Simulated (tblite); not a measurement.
# C2H2F2OTi (SMILES C#[C][Ti]([OH])([F])[F]): GFN1-xTB

Aim: the energy change on altering one bond length of C2H2F2OTi at GFN1-xTB, from 2 runs. 

Program for the calculation: tblite 0.8.0.

8 further runs of the same task are left out: 8 set aside as unsound or not needed.

## Step 1: The structure to begin with

The species is C2H2F2OTi (8 atoms), meant as a singlet with charge 0. SMILES: `C#[C][Ti]([OH])([F])[F]`. The coordinates come from a PBE0-D4/def2-TZVP relaxation. This is one conformer, not always the lowest.

Bond lengths: C1–C2 1.214 Å, C2–Ti3 2.022 Å, Ti3–O4 1.762 Å, Ti3–F5 1.748 Å, Ti3–F6 1.747 Å, C1–H7 1.067 Å, O4–H8 0.958 Å. Angles: C1–C2–Ti3 178.9°, C2–Ti3–O4 107.2°, C2–Ti3–F5 109.3°, C2–Ti3–F6 107.8°, O4–Ti3–F5 110.2°, O4–Ti3–F6 110.7°, F5–Ti3–F6 111.5°, C2–C1–H7 179.8°, Ti3–O4–H8 140.0°.

## Step 2: Energy and gradient at GFN1-xTB

File xtb_job.py:

```python
import json
import numpy as np
from tblite.interface import Calculator

symbols = ["C", "C", "Ti", "O", "F", "F", "H", "H"]
numbers = np.array([6, 6, 22, 8, 9, 9, 1, 1])
positions = np.array([  # bohr
    [2.628231, -2.556422, -2.590815],
    [1.477199, -1.049932, -1.300510],
    [-0.378134, 1.503088, 0.852078],
    [-3.496560, 0.399110, 1.225298],
    [-0.380024, 4.429896, -0.680868],
    [1.159536, 1.668061, 3.768870],
    [3.644526, -3.876206, -3.727296],
    [-4.480352, -0.625688, 2.347985],
])

tb = Calculator("GFN1-xTB", numbers, positions, charge=0, uhf=0)
tb.set("accuracy", 0.1)
tb.add("spin-polarization", 1.0)
wfn = tb.singlepoint()

print(f"E(total): {wfn.get('energy') * 2625.4996:.8f} kJ/mol")
eps = np.atleast_2d(wfn.get("orbital-energies")) * 27.211386
occ = np.atleast_2d(wfn.get("orbital-occupations"))
filled = occ.sum(axis=0) if eps.shape[0] == 1 else occ[0]
homo = np.nonzero(filled > 0.5)[0].max()
print("  MO   occupation   energy/eV")
for i in range(max(0, homo - 4), min(eps.shape[1], homo + 5)):
    print(f"{i + 1:4d} {filled[i]:10.4f} {eps[0, i]:12.4f}")
mu = wfn.get("dipole") * 2.541746
print(f"dipole: {np.linalg.norm(mu):.4f} D, components " + " ".join(f"{c:.4f}" for c in mu))
q = wfn.get("charges")
g = wfn.get("gradient")
print("atom     charge      dE/dx        dE/dy        dE/dz   (Eh/bohr)")
for i, s in enumerate(symbols):
    print(f"{s:<2}{i + 1:<3} {q[i]:9.4f} {g[i, 0]:12.7f} {g[i, 1]:12.7f} {g[i, 2]:12.7f}")
print(f"gradient norm {np.linalg.norm(g):.6f} Eh/bohr")
out = {k: np.asarray(wfn.get(k)).tolist() for k in ("energy", "gradient", "charges", "dipole", "orbital-energies", "orbital-occupations")}
out.update(symbols=symbols, positions=(positions * 0.529177210903).tolist())
json.dump(out, open("results.json", "w"))
```

Run with:

```bash
$ python xtb_job.py
```

The log of the run:

```text
------------------------------------------------------------
  cycle        total energy    energy error   density error
------------------------------------------------------------
      1     -19.90692179812  -2.0075078E+01   6.4046750E-01
      2     -19.31498548501   5.9193631E-01   9.9453749E-01
      3     -20.77176010893  -1.4567746E+00   4.2825278E-01
      4     -21.31720087985  -5.4544077E-01   2.6551285E-01
      5     -21.38526821435  -6.8067334E-02   2.0697865E-01
      6     -21.52822439065  -1.4295618E-01   1.2766058E-01
      7     -21.58194066291  -5.3716272E-02   8.4581045E-02
      8     -21.61961553652  -3.7674874E-02   1.6173548E-02
      9     -21.61662123843   2.9942981E-03   2.8546029E-02
     10     -21.61888152644  -2.2602880E-03   1.4263681E-02
     11     -21.61969299074  -8.1146430E-04   4.7869456E-03
     12     -21.61979060345  -9.7612711E-05   1.1197256E-03
     13     -21.61979620955  -5.6060992E-06   4.1511927E-05
     14     -21.61979620872   8.2815177E-10   4.2063448E-05
     15     -21.61979621807  -9.3464685E-09   5.5061478E-06
     16     -21.61979621807  -8.1179508E-12   6.3754441E-06
     17     -21.61979621825  -1.8147972E-10   7.9557968E-07
------------------------------------------------------------

 total:                                   0.017 sec
E(total): -56762.76632311 kJ/mol
  MO   occupation   energy/eV
  13     1.0000     -14.2511
  14     1.0000     -14.1781
  15     1.0000     -13.4441
  16     1.0000     -13.0194
  17     1.0000     -13.0087
  18     0.0000     -10.0875
  19     0.0000      -9.9797
  20     0.0000      -9.1703
  21     0.0000      -9.1422
dipole: 2.9770 D, components -1.1774 -2.6657 0.6084
atom     charge      dE/dx        dE/dy        dE/dz   (Eh/bohr)
C 1     -0.0115    0.0017335   -0.0024145   -0.0019765
C 2     -0.1378   -0.0027185   -0.0024730    0.0001162
Ti3      0.9939    0.0105933   -0.0047293   -0.0044388
O 4     -0.6025   -0.0242855   -0.0065785   -0.0019507
F 5     -0.3458   -0.0015712    0.0192120   -0.0111774
F 6     -0.3540    0.0109392    0.0001354    0.0205289
H 7      0.0684    0.0021365   -0.0019812   -0.0020143
H 8      0.3893    0.0031726   -0.0011709    0.0009127
gradient norm 0.043357 Eh/bohr
```

It took 0.27 s on 1 thread of Intel Xeon at 2.50GHz (Skylake/Cascade Lake), shared host.

## Step 3: The distorted shape at the same level

File geom.xyz:

```xyz
8

C      0.960538    -0.794051    -0.889855
C      0.351438     0.003149    -0.207055
Ti    -0.630362     1.354149     0.932045
O     -2.280562     0.769949     1.129545
F     -0.631362     2.902949     0.120845
F      0.183338     1.441449     2.475545
H      1.928600    -2.051200    -1.972400
H     -2.801162     0.227649     1.723645
```

File job.py:

```python
import json
import numpy as np
from tblite.interface import Calculator
from tblite.interface import symbols_to_numbers

symbols = list(map(str, np.loadtxt("geom.xyz", skiprows=2, usecols=0, dtype=str, ndmin=1)))
numbers = np.array(symbols_to_numbers(symbols))
positions = np.loadtxt("geom.xyz", skiprows=2, usecols=(1, 2, 3), ndmin=2) / 0.5291772

xtb = Calculator("GFN1-xTB", numbers, positions, charge=0, uhf=0)
xtb.set("accuracy", 0.1)
xtb.add("spin-polarization", 1.0)
result = xtb.singlepoint()

print(f"Energy: {result.get('energy'):.8f} Eh")
eps = np.atleast_2d(result.get("orbital-energies")) * 27.211386
occ = np.atleast_2d(result.get("orbital-occupations"))
filled = occ.sum(axis=0) if eps.shape[0] == 1 else occ[0]
homo = np.nonzero(filled > 0.5)[0].max()
print(f"HOMO {eps[0, homo]:.4f} eV")
if homo + 1 < eps.shape[1]:
    print(f"LUMO {eps[0, homo + 1]:.4f} eV, gap {eps[0, homo + 1] - eps[0, homo]:.4f} eV")
mu = result.get("dipole") * 2.541746
print(f"Dipole moment: {np.linalg.norm(mu):.4f} D, components " + " ".join(f"{c:.4f}" for c in mu))
q = result.get("charges")
g = result.get("gradient")
print("atom     charge      dE/dx        dE/dy        dE/dz   (Eh/bohr)")
for i, s in enumerate(symbols):
    print(f"{s:<2}{i + 1:<3} {q[i]:9.4f} {g[i, 0]:12.7f} {g[i, 1]:12.7f} {g[i, 2]:12.7f}")
print(f"gradient norm {np.linalg.norm(g):.6f} Eh/bohr")
out = {k: np.asarray(result.get(k)).tolist() for k in ("energy", "gradient", "charges", "dipole", "orbital-energies", "orbital-occupations")}
out.update(symbols=symbols, positions=(positions * 0.529177210903).tolist())
json.dump(out, open("results.json", "w"))
```

Run with:

```bash
$ python job.py
```

The log of the run:

```text
------------------------------------------------------------
  cycle        total energy    energy error   density error
------------------------------------------------------------
      1     -19.72994535126  -1.9878134E+01   6.2953827E-01
      2     -19.10215191165   6.2779344E-01   1.1795652E+00
      3     -20.71889425323  -1.6167423E+00   4.2360734E-01
      4     -21.09704610293  -3.7815185E-01   2.9897466E-01
      5     -21.19619474658  -9.9148644E-02   2.2101644E-01
      6     -21.34779538343  -1.5160064E-01   1.5813934E-01
      7     -21.37593818535  -2.8142802E-02   1.3714339E-01
      8     -21.42997824143  -5.4040056E-02   9.6385173E-02
      9     -21.45931493188  -2.9336690E-02   6.9814917E-02
     10     -21.46143828776  -2.1233559E-03   6.6367426E-02
     11     -21.43826857849   2.3169709E-02   9.6643644E-02
     12     -21.48040236897  -4.2133790E-02   2.4568881E-02
     13     -21.48325407711  -2.8517081E-03   4.7661086E-03
     14     -21.48334484368  -9.0766572E-05   1.8370346E-03
     15     -21.48336018942  -1.5345742E-05   3.1266291E-04
     16     -21.48336065967  -4.7024915E-07   1.6817317E-05
     17     -21.48336065152   8.1511580E-09   4.2524971E-05
     18     -21.48336065997  -8.4469676E-09   7.1778990E-06
     19     -21.48336066018  -2.1625723E-10   6.4146873E-07
------------------------------------------------------------

 total:                                   0.027 sec
Energy: -21.48336066 Eh
HOMO -12.8688 eV
LUMO -10.0671 eV, gap 2.8018 eV
Dipole moment: 3.0254 D, components -1.0995 -2.7701 0.5203
atom     charge      dE/dx        dE/dy        dE/dz   (Eh/bohr)
C 1     -0.0110   -0.0328414    0.0427744    0.0368247
C 2     -0.1358   -0.0064350    0.0027495    0.0044359
Ti3      0.9949    0.0097962   -0.0038578   -0.0036559
O 4     -0.6021   -0.0241748   -0.0065807   -0.0019379
F 5     -0.3454   -0.0015664    0.0191110   -0.0111182
F 6     -0.3535    0.0108742    0.0001317    0.0204486
H 7      0.0635    0.0412385   -0.0532110   -0.0459510
H 8      0.3894    0.0031086   -0.0011170    0.0009539
gradient norm 0.113012 Eh/bohr
```

Wall time 0.38 s (1 thread of Intel Xeon at 2.50GHz (Skylake/Cascade Lake), shared host).

## Step 4: Outcome

At GFN1-xTB:

| quantity | value |
| --- | --- |
| first shape: total energy | -21.61980 Eh |
| first shape: dipole moment | 2.98 D |
| first shape: HOMO energy | -13.01 eV |
| first shape: LUMO energy | -10.09 eV |
| first shape: HOMO–LUMO gap | 2.92 eV |
| first shape: largest force on an atom | 1.298 eV/Å |
| distorted shape: total energy | -21.48336 Eh |
| distorted shape: dipole moment | 3.03 D |
| distorted shape: HOMO energy | -12.87 eV |
| distorted shape: LUMO energy | -10.07 eV |
| distorted shape: HOMO–LUMO gap | 2.80 eV |
| distorted shape: largest force on an atom | 4.191 eV/Å |
| energy change with the C1–H7 bond stretched from 1.067 to 1.921 Å | 3.713 eV |

**Reading.** With the C1–H7 bond stretched from 1.067 to 1.921 Å the energy rises by 3.71 eV (358 kJ/mol). The first shape isn't relaxed at this level, so the change isn't measured from a minimum. The largest force (first shape) is 1.30 eV/Å: the shape isn't a stationary point for this species at this level.
